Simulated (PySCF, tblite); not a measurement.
# C3H8F2GaO2−: geometry, infrared bands and NMR shifts

Aim: predict the infrared bands and NMR shifts of C3H8F2GaO2− (`CC[O][Ga-]([F])([F])[O]C`).

Computed with tblite 0.8.0 and PySCF 2.14.0, with density-fitted response routines of our own, on a single molecule in the gas phase. Atoms are numbered from 0 throughout.

### 1 The starting structure

16 atoms, charge -1, multiplicity 1; geometry from: force field or distance geometry start.

Bonds of the start (Å): C0–C1 1.50, C1–O2 1.40, O2–Ga3 1.80, Ga3–F4 1.79, Ga3–F5 1.79, Ga3–O6 1.81, O6–C7 1.41, C0–H8 1.11, C0–H9 1.12, C0–H10 1.13, C1–H11 1.11, C1–H12 1.10, C7–H13 1.12, C7–H14 1.10, C7–H15 1.10.

### 2 Geometry optimisation with GFN2-xTB

The job: settings as JSON, then the geometry in Å.

```
{"job": {"kind": "relax", "xc": "GFN2-xTB", "basis": "xTB"}, "charge": -1, "multiplicity": 1}
C     -2.976500     0.305000     0.329000
C     -1.598900    -0.196000    -0.007300
O     -0.739900    -0.201500     1.100000
Ga     0.923300    -0.792900     0.734300
F      1.249400    -0.996800    -1.010900
F      1.097400    -2.433100     1.440700
O      2.105300     0.414500     1.379200
C      3.003500     0.725400     0.337400
H     -3.446800     0.602700    -0.635500
H     -2.955400     1.191600     1.019100
H     -3.591900    -0.478300     0.859100
H     -1.177000     0.563900    -0.703200
H     -1.606000    -1.155000    -0.550300
H      2.994800     1.827400     0.131500
H      2.694300     0.186300    -0.576000
H      4.017000     0.445700     0.676600
```

Command:

```sh
> OMP_NUM_THREADS=1 python probes_run.py task.json out
```

This one command runs all jobs of the session in turn.

Log:

```text
step      E/eV     max force
  0    -808.28209    1.544
  1    -808.40845    0.997
  2    -808.48941    0.713
  3    -808.53620    0.622
  4    -808.58271    0.436
  5    -808.60962    0.427
  6    -808.63886    0.525
  7    -808.66799    0.426
  8    -808.69170    0.373
  9    -808.70749    0.262
 10    -808.71706    0.210
 11    -808.72370    0.213
 12    -808.73007    0.193
 13    -808.73610    0.207
 14    -808.74201    0.272
 15    -808.74893    0.279
 16    -808.75768    0.220
 17    -808.76757    0.253
 18    -808.77653    0.198
 19    -808.78298    0.165
 20    -808.78692    0.159
 21    -808.78969    0.119
 22    -808.79211    0.117
 23    -808.79422    0.120
 24    -808.79606    0.113
 25    -808.79791    0.109
 26    -808.80006    0.131
 27    -808.80243    0.132
 28    -808.80465    0.117
 29    -808.80652    0.110
 30    -808.80838    0.130
 31    -808.81052    0.139
 32    -808.81262    0.110
 33    -808.81441    0.099
 34    -808.81628    0.105
 35    -808.81891    0.156
 36    -808.82277    0.181
 37    -808.82786    0.176
 38    -808.83321    0.140
 39    -808.83711    0.148
 40    -808.83945    0.124
 41    -808.84122    0.116
 42    -808.84223    0.095
 43    -808.84315    0.084
 44    -808.84370    0.058
 45    -808.84441    0.040
 46    -808.84494    0.050
 47    -808.84551    0.057
 48    -808.84595    0.051
 49    -808.84646    0.046
 50    -808.84706    0.051
 51    -808.84762    0.048
 52    -808.84797    0.049
 53    -808.84820    0.036
 54    -808.84843    0.041
 55    -808.84872    0.042
 56    -808.84912    0.065
 57    -808.84959    0.083
 58    -808.85007    0.069
 59    -808.85060    0.065
 60    -808.85120    0.060
 61    -808.85201    0.071
 62    -808.85277    0.089
 63    -808.85356    0.073
 64    -808.85437    0.078
 65    -808.85561    0.084
 66    -808.85755    0.135
 67    -808.86041    0.197
 68    -808.86357    0.194
 69    -808.86682    0.123
 70    -808.86760    0.209
 71    -808.87137    0.178
 72    -808.87352    0.115
 73    -808.87736    0.110
 74    -808.87877    0.101
 75    -808.88019    0.082
 76    -808.88210    0.108
 77    -808.88375    0.111
 78    -808.88625    0.117
 79    -808.88928    0.137
 80    -808.89118    0.130
 81    -808.89266    0.102
 82    -808.89383    0.079
 83    -808.89489    0.074
 84    -808.89568    0.068
 85    -808.89689    0.078
 86    -808.89807    0.086
 87    -808.89953    0.096
 88    -808.90128    0.094
 89    -808.90318    0.141
 90    -808.90605    0.138
 91    -808.90943    0.117
 92    -808.91121    0.099
 93    -808.91270    0.186
 94    -808.91432    0.071
 95    -808.91511    0.080
 96    -808.91598    0.109
 97    -808.91659    0.094
 98    -808.91773    0.065
 99    -808.91798    0.184
100    -808.91905    0.060
101    -808.91961    0.061
102    -808.92048    0.134
103    -808.92126    0.076
104    -808.92242    0.087
105    -808.92327    0.062
106    -808.92339    0.167
107    -808.92432    0.065
108    -808.92479    0.056
109    -808.92546    0.091
110    -808.92599    0.076
111    -808.92702    0.043
112    -808.92763    0.090
113    -808.92865    0.087
114    -808.92949    0.129
115    -808.93109    0.099
116    -808.93331    0.107
117    -808.93038    0.441
118    -808.93552    0.071
119    -808.93674    0.056
120    -808.93849    0.203
121    -808.94037    0.100
122    -808.94218    0.080
123    -808.94427    0.252
124    -808.94704    0.096
125    -808.94849    0.091
126    -808.94434    0.393
127    -808.95074    0.109
128    -808.95185    0.079
129    -808.95182    0.184
130    -808.95515    0.052
131    -808.95599    0.086
132    -808.95741    0.074
133    -808.95822    0.110
134    -808.96008    0.152
135    -808.96154    0.156
136    -808.96287    0.096
137    -808.96353    0.079
138    -808.96422    0.055
139    -808.96460    0.054
140    -808.96512    0.064
141    -808.96563    0.072
142    -808.96615    0.065
143    -808.96656    0.057
144    -808.96689    0.100
145    -808.96724    0.066
146    -808.96797    0.071
147    -808.96900    0.079
148    -808.96997    0.123
149    -808.97086    0.121
150    -808.97145    0.116
151    -808.97193    0.042
152    -808.97233    0.084
153    -808.97277    0.033
154    -808.97303    0.035
155    -808.97315    0.032
156    -808.97328    0.024
157    -808.97339    0.022
158    -808.97349    0.019
159    -808.97358    0.021
160    -808.97365    0.024
161    -808.97373    0.021
162    -808.97381    0.022
163    -808.97391    0.021
164    -808.97404    0.025
165    -808.97424    0.034
166    -808.97451    0.037
167    -808.97485    0.038
168    -808.97520    0.038
169    -808.97552    0.034
170    -808.97576    0.032
171    -808.97599    0.042
172    -808.97630    0.051
173    -808.97676    0.069
174    -808.97743    0.085
175    -808.97832    0.082
176    -808.97901    0.062
177    -808.97960    0.046
178    -808.97985    0.093
179    -808.98028    0.055
180    -808.98058    0.039
181    -808.98089    0.034
182    -808.98105    0.036
183    -808.98124    0.028
184    -808.98137    0.031
185    -808.98155    0.030
186    -808.98177    0.041
187    -808.98211    0.047
188    -808.98234    0.073
189    -808.98301    0.035
190    -808.98378    0.034
191    -808.98431    0.095
192    -808.98472    0.074
193    -808.98518    0.043
194    -808.98547    0.094
195    -808.98580    0.030
196    -808.98604    0.030
197    -808.98647    0.061
198    -808.98670    0.024
199    -808.98687    0.025
200    -808.98697    0.019
201    -808.98702    0.023
202    -808.98705    0.016
203    -808.98710    0.014
204    -808.98715    0.012
205    -808.98720    0.021
206    -808.98725    0.019
207    -808.98730    0.021
208    -808.98736    0.023
209    -808.98744    0.025
210    -808.98754    0.028
211    -808.98765    0.029
212    -808.98780    0.034
213    -808.98804    0.043
214    -808.98866    0.088
215    -808.98948    0.124
216    -808.99044    0.119
217    -808.99069    0.118
218    -808.99104    0.084
219    -808.99184    0.056
220    -808.99232    0.046
221    -808.99287    0.068
222    -808.99331    0.041
223    -808.99378    0.039
224    -808.99395    0.037
225    -808.99417    0.026
226    -808.99427    0.020
227    -808.99433    0.016
228    -808.99438    0.014
229    -808.99442    0.014
230    -808.99446    0.014
231    -808.99450    0.013
232    -808.99452    0.009
```

Along the way: (not every step is listed)

```csv
step,energy from step 0 (eV),largest force (eV/Å)
0,0.0000,1.5437
1,-0.1264,0.9970
2,-0.2073,0.7132
3,-0.2541,0.6224
4,-0.3006,0.4358
5,-0.3275,0.4273
6,-0.3568,0.5249
7,-0.3859,0.4263
8,-0.4096,0.3734
29,-0.5244,0.1101
50,-0.5650,0.0511
71,-0.5893,0.1779
92,-0.6291,0.0989
113,-0.6466,0.0865
134,-0.6780,0.1516
155,-0.6911,0.0323
176,-0.6969,0.0621
197,-0.7044,0.0611
218,-0.7089,0.0840
227,-0.7122,0.0160
228,-0.7123,0.0137
229,-0.7123,0.0137
230,-0.7124,0.0142
231,-0.7124,0.0130
232,-0.7124,0.0088
```

Close pairs (by a distance rule), those that changed most:

| bond | before (Å) | after (Å) | change (Å) |
| --- | --- | --- | --- |
| C0–H10 | 1.128 | 1.088 | -0.040 |
| C0–H9 | 1.124 | 1.089 | -0.035 |
| C0–H8 | 1.114 | 1.091 | -0.023 |
| C7–H13 | 1.121 | 1.101 | -0.020 |
| C0–C1 | 1.504 | 1.524 | +0.020 |
| Ga3–F5 | 1.794 | 1.812 | +0.017 |
| Ga3–O6 | 1.809 | 1.825 | +0.017 |
| O6–C7 | 1.410 | 1.395 | -0.015 |

The final coordinates are the input of the step that follows.

### 3 Harmonic vibrations with GFN2-xTB

The job: settings as JSON, then the geometry in Å.

```
{"job": {"kind": "ir", "xc": "GFN2-xTB", "basis": "xTB"}, "charge": -1, "multiplicity": 1}
C     -2.090765     0.422834     0.686837
C     -1.986145    -0.277955    -0.662218
O     -0.876862    -1.110025    -0.774017
Ga     0.691088    -1.090024     0.091068
F      1.701317    -2.280349    -0.776629
F      0.577945    -1.723940     1.784275
O      1.434636     0.575317     0.165089
C      2.666142     0.947161     0.704400
H     -2.964237     1.074937     0.725404
H     -1.183024     1.004584     0.836678
H     -2.150484    -0.324111     1.475960
H     -1.960140     0.484242    -1.459825
H     -2.885718    -0.899216    -0.825618
H      2.744607     2.043370     0.643467
H      3.507888     0.510648     0.153150
H      2.766154     0.651472     1.755536
```

Log:

```text
mode    cm-1     km/mol
  1      22.8      1.91
  2      24.1      0.51
  3      43.0      4.79
  4      58.3      2.18
  5      68.9      1.32
  6      92.6      2.05
  7     135.0      5.57
  8     139.3      4.82
  9     170.5     39.04
 10     187.8     29.94
 11     231.5     27.28
 12     247.0     18.98
 13     352.7      0.87
 14     391.4    110.72
 15     407.7     77.88
 16     417.7    115.18
 17     468.8     34.62
 18     836.3      2.18
 19     933.5     27.35
 20    1068.8    193.23
 21    1094.3     14.84
 22    1127.4    124.80
 23    1142.2      0.39
 24    1157.2     18.26
 25    1161.4     11.54
 26    1266.7      1.26
 27    1342.3     22.94
 28    1382.5      9.09
 29    1420.5     17.45
 30    1469.1      0.13
 31    1487.0      8.02
 32    1493.0      0.55
 33    1500.3     11.34
 34    1506.8      0.45
 35    2777.6    137.33
 36    2818.1    129.47
 37    2846.7    117.10
 38    2871.1     80.02
 39    2899.4     83.48
 40    2980.2     88.01
 41    3017.2     26.55
 42    3022.6     31.34
```

The strongest bands and the atoms that carry them (share of the mass-weighted mode):

```csv
cm⁻¹,km/mol,atoms
391,110.7,"F5 45 %, Ga3 28 %, O6 21 %"
418,115.2,"F4 63 %, Ga3 28 %"
1069,193.2,"C7 49 %, O6 46 %"
1127,124.8,"C1 43 %, O2 27 %"
2778,137.3,"H12 59 %, H11 32 %"
2818,129.5,"H11 61 %, H12 35 %"
2847,117.1,H13 86 %
2980,88.0,H8 93 %
```

### 4 NMR shieldings: PBE0/pcSseg-1

Same as in step 3 but for these lines:

```diff
@@ -1,2 +1,2 @@
-{"job": {"kind": "ir", "xc": "GFN2-xTB", "basis": "xTB"}, "charge": -1, "multiplicity": 1}
+{"job": {"kind": "nmr", "xc": "PBE0", "basis": "pcSseg-1"}, "charge": -1, "multiplicity": 1}
 C     -2.090765     0.422834     0.686837
```

With the program's defaults for keys left out, this is: GIAO PBE0/pcSseg-1 NMR shielding, non-relativistic, gas phase.

Log:

```text
coarse grid: 63696 points
cycle   1  E = -2392.9855010881  dE = -9.157e-03  |g| = 1.598e+00  |ddm| = 3.637e+00
cycle   2  E = -2392.4822913647  dE =  5.032e-01  |g| = 2.400e+00  |ddm| = 2.720e+00
cycle   3  E = -2393.3352268648  dE = -8.529e-01  |g| = 1.609e-01  |ddm| = 1.857e+00
cycle   4  E = -2393.3383603946  dE = -3.134e-03  |g| = 9.717e-02  |ddm| = 1.440e-01
cycle   5  E = -2393.3398369257  dE = -1.477e-03  |g| = 2.158e-02  |ddm| = 7.186e-02
cycle   6  E = -2393.3399086368  dE = -7.171e-05  |g| = 5.228e-03  |ddm| = 1.601e-02
cycle   7  E = -2393.3399134615  dE = -4.825e-06  |g| = 6.869e-04  |ddm| = 3.573e-03
final grid: 135520 points
cycle   8  E = -2393.3399243762  dE = -1.161e-07  |g| = 7.372e-04  |ddm| = 1.651e-03
cycle   9  E = -2393.3399243389  dE =  3.732e-08  |g| = 9.223e-04  |ddm| = 1.065e-03
cycle  10  E = -2393.3399244618  dE = -1.229e-07  |g| = 8.327e-05  |ddm| = 5.447e-04
cycle  11  E = -2393.3399244629  dE = -1.081e-09  |g| = 2.814e-05  |ddm| = 6.663e-05
cycle  12  E = -2393.3399244630  dE = -9.868e-11  |g| = 3.278e-06  |ddm| = 1.721e-05
converged SCF energy = -2393.3399244630

GIAO shielding tensors (ppm)
atom      isotropic    diamagn.    paramagn.     s11        s22        s33       span
  0 C      163.326     252.645     -89.319    142.201    164.137    183.640     41.439
  1 C      119.857     238.540    -118.683     94.216    100.647    164.707     70.490
  2 O      294.997     403.917    -108.920    259.615    278.708    346.669     87.055
  3 Ga    1617.499    2643.891   -1026.392   1568.505   1612.107   1671.886    103.381
  4 F      402.955     479.947     -76.992    361.502    394.725    452.638     91.136
  5 F      392.940     481.047     -88.107    341.027    389.016    448.778    107.752
  6 O      337.025     405.804     -68.779    283.057    351.115    376.902     93.844
  7 C      129.752     237.508    -107.756    101.359    103.954    183.943     82.584
  8 H       31.273      29.946       1.328     27.473     28.157     38.190     10.717
  9 H       29.907      33.592      -3.684     24.889     30.884     33.948      9.059
 10 H       30.312      31.593      -1.281     26.505     30.171     34.261      7.756
 11 H       27.518      30.190      -2.672     22.360     26.384     33.810     11.450
 12 H       27.603      28.426      -0.824     21.989     26.685     34.134     12.146
 13 H       27.930      28.323      -0.394     23.025     25.298     35.466     12.441
 14 H       27.698      27.688       0.009     22.794     25.157     35.143     12.350
 15 H       27.604      28.210      -0.606     22.720     25.220     34.873     12.153
```

Wall time 2.4 min (1 thread of Intel Xeon at 2.50GHz, shared host); peak memory 0.96 GiB.

The references, computed at this level on geometries of the same kind, shield at (ppm): 1H TMS 31.72, 13C TMS 186.9, 19F CFCl3 170.9, 17O H2O 336.1. Their shielding less the atom's gives the shift. The references are single molecules in the gas phase, so shifts against H2O, NH3, PH3, H3PO4 or CFCl3 are not on the usual liquid scales and can be off by tens of ppm. Atoms listed in one row are averaged.

| atoms | environment | σ (ppm) | δ (ppm) |
| --- | --- | --- | --- |
| C1 | sp3 CH2 bonded to O | 119.9 | 67.1 |
| C7 | methyl carbon bonded to O | 129.8 | 57.2 |
| C0 | methyl carbon | 163.3 | 23.6 |
| H11, H12 | hydrogen on an sp3 CH2 bonded to O | 27.56 | 4.16 |
| H13, H14, H15 | hydrogen on a methyl carbon bonded to O | 27.74 | 3.97 |
| H8, H9, H10 | hydrogen on a methyl carbon | 30.50 | 1.22 |
| O2 | oxygen bonded to C, Ga | 295.0 | 41.1 |
| O6 | oxygen bonded to C, Ga | 337.0 | -0.9 |
| Ga3 | Ga bonded to 2 F, 2 O | 1617 | – |
| F4, F5 | fluorine bonded to Ga | 397.9 | -227.0 |

The run also stored atomic charges by several schemes (e):

| atoms | Mulliken | IAO | Hirshfeld | ESP fit |
| --- | --- | --- | --- | --- |
| C0 | -0.36 | -0.44 | -0.14 | -0.40 |
| C1 | 0.12 | -0.01 | -0.01 | 0.48 |
| O2 | -0.76 | -0.65 | -0.32 | -0.76 |
| Ga3 | 1.30 | 1.22 | 0.49 | 1.20 |
| F4, F5 | -0.58 | -0.60 | -0.39 | -0.56 |
| O6 | -0.78 | -0.66 | -0.33 | -0.58 |
| C7 | 0.03 | -0.17 | -0.07 | -0.05 |

Mayer bond orders: C0–C1 1.05, C1–O2 1.00, O2–Ga3 0.69, Ga3–F4 0.73, Ga3–F5 0.70, Ga3–O6 0.64, O6–C7 1.00.

### 5 Results

| quantity | value |
| --- | --- |
| strongest single infrared mode (GFN2-xTB) | 1069 cm⁻¹, 193 km/mol |
| zero-point energy (GFN2-xTB) | 68.7 kcal/mol |
| 13C shifts against TMS (PBE0/pcSseg-1) | 67.1, 57.2, 23.6 ppm |
| 1H shifts against TMS (PBE0/pcSseg-1, means over atoms taken as alike) | 4.16, 3.97, 1.22 ppm |
| 17O shifts against H2O (PBE0/pcSseg-1) | 41.1, -0.9 ppm |
| 19F shifts against CFCl3 (PBE0/pcSseg-1, means over atoms taken as alike) | -227.0 ppm |
| shieldings of Ga (PBE0/pcSseg-1) | Ga3 1617.5 ppm |

What this shows: Relaxing lowered the energy by 0.712 eV in 232 steps; the close pair that moved most is C0–H10, from 1.128 to 1.088 Å. All 42 modes are real, so the xTB geometry is a minimum. The strongest single mode, at 1069 cm⁻¹, moves mainly C7 and O6. Unscaled tight-binding wavenumbers are off by several per cent, some by more. Its intensities can rank the bands wrongly. The most deshielded carbon is C1 (sp3 CH2 bonded to O), at 67.1 ppm: pulled downfield by the heteroatom. H11, H12 (mean) (hydrogen on an sp3 CH2 bonded to O) lies farthest downfield among hydrogen, at 4.16 ppm; its carbon carries O, hence the downfield position. Spin-orbit coupling is left out, which matters for shieldings and couplings at and beside the heavy atoms.
